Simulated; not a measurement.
# CaSc: the cost of one run

Computed with an electronic-structure code (DFT PBEsol, scalar-relativistic, plane waves, PAW, unless a step's input says otherwise).

### 1 The structure to begin with

The structure is cubic, space group Pm-3m (No. 221). Conventional cell: a = 3.843 Å, b = 3.843 Å, c = 3.843 Å, α = 90.00°, β = 90.00°, γ = 90.00°. Ca (site symmetry m-3m) has 8 In at 3.33 Å as nearest neighbours. Around In (site symmetry m-3m) lie 8 Ca at 3.33 Å.

Structure file:

```
Ca In
1.0
     3.84337    0.00000    0.00000
     0.00000    3.84337    0.00000
     0.00000    0.00000    3.84337
Ca In
1 1
Direct
  0.00000 0.00000 0.00000
  0.50000 0.50000 0.50000
```

The structure comes from the Materials Project (structure only).

### 2 One element swapped, cell strained: In → Sc, first probe

What differs from the listed cell: Sc takes all sites of In, and lengths are scaled by 1.053 as a first guess of the size; strain xx, yy, zz, yz, xz, xy = +0.8, +0.8, +0.8, +0.0, +0.0, +0.0 %.

Contents of input.yaml:

```yaml
crystal:
  lattice:
    - [4.0801176389, 0.0, 0.0]
    - [0.0, 4.0801176389, 0.0]
    - [0.0, 0.0, 4.0801176389]
  atoms:
    - { symbol: Ca, position: [0.0, 0.0, 0.0] }
    - { symbol: Sc, position: [0.5, 0.5, 0.5] }
basis:
  ecutwfc: 420
kpoints:
  mp_grid: { grid: [4, 4, 4] }
hamiltonian:
  xc: pbesol
scf:
  occupations: { method: gaussian, width: 0.1 }
output:
  forces: true
  stress: true
  eigenvalues: true
```

Command:

```console
dft run input.yaml --threads 1 --pin off --max-ram 1331MiB --backend cpu --events-out ev --progress --plain --runs-dir out
```

What time and memory should one allow on 1 thread of an x86-64 CPU, shared host?

About 2.3 s, with a peak of 0.32 GiB.
